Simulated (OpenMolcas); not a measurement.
# A workflow on TiO2 (titanium dioxide)

Wanted: the energy (HF/ANO-L-MB), then the energy (CASSCF(2,5)/ANO-L-VTZP), then the energy (CASPT2(2,5)/ANO-L-VTZP) of TiO2 (titanium dioxide). 

The results are computed with OpenMolcas 26.06.

### Step 1. Starting point

TiO2 has 3 atoms, charge 0, and is taken as a singlet. SMILES: `[O]=[Ti]=[O]`. The coordinates come from a PBE0-D4/def2-TZVP relaxation.

Bond lengths: O1–Ti2 1.628 Å, Ti2–O3 1.628 Å. Angles: O1–Ti2–O3 111.8°.

### Step 2. A single-point energy at HF/ANO-L-MB (run 1)

The input, step1.inp:

```
&GATEWAY
  Coord
  3
  angstrom
  O        0.921000       0.928800       0.444600
  Ti       0.135000      -0.492000       0.331600
  O       -1.056100      -0.436800      -0.776200
  Basis=ANO-L-MB
  Group=NoSym

&SEWARD

&SCF
  PrOrbitals=0
```

On the command line:

```
$ export MOLCAS_MEM=1860
$ pymolcas step1.inp > step1.log
```

The program printed:

```text
--- Start Module: gateway ---
[...]
--- Stop Module: gateway /rc=_RC_ALL_IS_WELL_ ---
--- Start Module: seward ---
[...]
      Basis functions           28
--- Stop Module: seward /rc=_RC_ALL_IS_WELL_ ---
[...]
--- Start Module: scf ---
[...]
       Convergence after  17 Iterations
[...]
::    Total SCF energy                               -998.0342107558
[...]
      Total spin, S                                     0.0000000000
[...]
      Total electronic charge=   38.000000
      Total            charge=   -0.000000
[...]
      Dipole Moment (debye):
      Origin of the operator (angstrom)=    0.0539   -0.1967    0.1325
                   X=  1.6695E+00               Y= -6.0835E+00               Z=  4.1001E+00           Total=  7.5238E+00
      Quadrupole Moment (debye*angstrom):
[...]
--- Stop Module: scf /rc=_RC_ALL_IS_WELL_ ---
[...]
```

Run time: 3 s. Hardware: 1 thread of Arm Neoverse V1, shared host; peak memory 0.37 GiB.

### Step 3. A single-point energy at CASSCF(2,5)/ANO-L-VTZP (RICD fitting) (run 2)

The input, step2.inp:

```
* O2Ti CASSCF
>>> EXPORT MOLCAS_PRINT=2

&GATEWAY
 Coord
 3
 angstrom
 O        0.921000       0.928800       0.444600
 Ti       0.135000      -0.492000       0.331600
 O       -1.056100      -0.436800      -0.776200
 Basis=ANO-L-MB
 Group=NoSym

&SEWARD

&RASSCF
 FileOrb=$CurrDir/step1.ScfOrb
 Alter=3
 1 16 19
 1 20 24
 1 23 26
 Spin=1
 Nactel=2 0 0
 Inactive=18
 Ras2=5
 OrbListing=Nothing
>>> COPY $Project.RunFile RUNFIL1
>>> COPY $Project.RasOrb INPORB

&GATEWAY
 Coord
 3
 angstrom
 O        0.921000       0.928800       0.444600
 Ti       0.135000      -0.492000       0.331600
 O       -1.056100      -0.436800      -0.776200
 Basis=ANO-L-VTZP
 Group=NoSym
 RICD

&SEWARD
>>> COPY $Project.RunFile RUNFIL2

&EXPBAS

&RASSCF
 FileOrb=$Project.ExpOrb
 Spin=1
 Nactel=2 0 0
 Inactive=18
 Ras2=5
 OrbListing=Nothing
 OrbAppear=Compact
```

On the command line:

```
$ export MOLCAS_MEM=1860
$ pymolcas step2.inp > step2.log
```

The program printed:

```text
--- Start Module: gateway ---
[...]
      Basis functions           28
[...]
      Number of active orbitals                  5
[...]
      Spin quantum number                      0.0
[...]
      Active orbitals                            5
[...]
      Number of CSFs                            15
[...]
      Number of root(s) required                 1
[...]
      Convergence after 46 iterations
[...]
      printout of CI-coefficients larger than  0.05 for root  1
      energy=    -998.080782
      conf/sym  11111     Coeff  Weight
             1  20000  -0.95797 0.91771
             3  02000   0.28607 0.08184
      Natural orbitals and occupation numbers for root  1
      sym 1:   1.835420   0.163674   0.000026   0.000816   0.000064
      ************************************************************************************************************************
      *                                                    Final results                                                     *
[...]
::    RASSCF root number  1 Total energy:   -998.08078175
[...]
      Basis functions          119
[...]
      Convergence after102 iterations
[...]
      Natural orbitals and occupation numbers for root  1
      sym 1:   1.906098   0.090276   0.001232   0.001716   0.000678
      ************************************************************************************************************************
      *                                                    Final results                                                     *
[...]
::    RASSCF root number  1 Total energy:   -998.22647534
[...]
      Dipole Moment (debye):
      Origin of the operator (angstrom)=    0.0539   -0.1967    0.1325
                   X=  1.1501E+00               Y= -6.6999E+00               Z=  3.8873E+00           Total=  7.8308E+00
      Quadrupole Moment (debye*angstrom):
[...]
```

Wall time 89 s (1 thread of Arm Neoverse V1, shared host); peak memory 0.37 GiB.

### Step 4. The energy at CASPT2(2,5)/ANO-L-VTZP (RICD fitting, ipea shift 0.25 Eh, pt2 variant SS) (run 3)

The input, step3.inp:

```
* O2Ti CASPT2
&GATEWAY
Coord
3
angstrom
O        0.921000       0.928800       0.444600
Ti       0.135000      -0.492000       0.331600
O       -1.056100      -0.436800      -0.776200
Basis
ANO-L-VTZP
Group
NoSym
RICD
&SEWARD
&RASSCF
FileOrb
$CurrDir/step2.RasOrb
Spin
1
Nactel
2 0 0
Inactive
18
Ras2
5
OrbListing
Nothing
OrbAppear
Compact
&CASPT2
Imaginary
0.2
```

On the command line:

```
$ export MOLCAS_MEM=1860
$ pymolcas step3.inp > step3.log
```

The program printed:

```text
--- Start Module: gateway ---
[...]
--- Stop Module: gateway /rc=_RC_ALL_IS_WELL_ ---
[...]
      Basis functions          119
[...]
--- Start Module: rasscf ---
[...]
      Number of active orbitals                  5
[...]
      Spin quantum number                      0.0
[...]
      Active orbitals                            5
[...]
      Number of CSFs                            15
[...]
      Number of root(s) required                 1
[...]
      Convergence after  4 iterations
[...]
      printout of CI-coefficients larger than  0.05 for root  1
      energy=    -998.226475
      conf/sym  11111     Coeff  Weight
             1  20000  -0.97625 0.95307
             3  02000   0.21241 0.04512
      Natural orbitals and occupation numbers for root  1
      sym 1:   1.906136   0.090237   0.001232   0.001716   0.000678
      ************************************************************************************************************************
      *                                                    Final results                                                     *
[...]
::    RASSCF root number  1 Total energy:   -998.22647536
[...]
      Total electronic charge=   38.000000
      Total            charge=   -0.000000
[...]
      Dipole Moment (debye):
      Origin of the operator (angstrom)=    0.0539   -0.1967    0.1325
                   X=  1.1503E+00               Y= -6.6997E+00               Z=  3.8874E+00           Total=  7.8307E+00
      Quadrupole Moment (debye*angstrom):
[...]
--- Stop Module: rasscf /rc=_RC_ALL_IS_WELL_ ---
[...]
--- Start Module: caspt2 ---
[...]
      E2 (Variational):          -0.8465532329
      Total energy:            -999.0730285911
[...]
      Reference weight:           0.78970
[...]
::    CASPT2 Root  1     Total energy:   -999.07302859
[...]
--- Stop Module: caspt2 /rc=_RC_ALL_IS_WELL_ ---
[...]
```

Wall time 24 s (1 thread of Arm Neoverse V1, shared host); peak memory 0.21 GiB.

### Step 5. Summary of results

```
                         quantity                                                                value
 run 1, HF/ANO-L-MB: total energy                                                        -998.03421 Eh
run 1, HF/ANO-L-MB: dipole moment                                                               7.52 D
  run 1, HF/ANO-L-MB: HOMO energy                                                            -10.89 eV
  run 1, HF/ANO-L-MB: LUMO energy                                                             -0.68 eV
run 1, HF/ANO-L-MB: HOMO–LUMO gap                                                             10.21 eV
    run 2, CASSCF(2,5)/ANO-L-VTZP  no result (a known fault or a wrong state: its values are left out)
    run 3, CASPT2(2,5)/ANO-L-VTZP  no result (a known fault or a wrong state: its values are left out)
```

2 of the 3 runs ended normally but are set aside, since settings or state are in doubt.
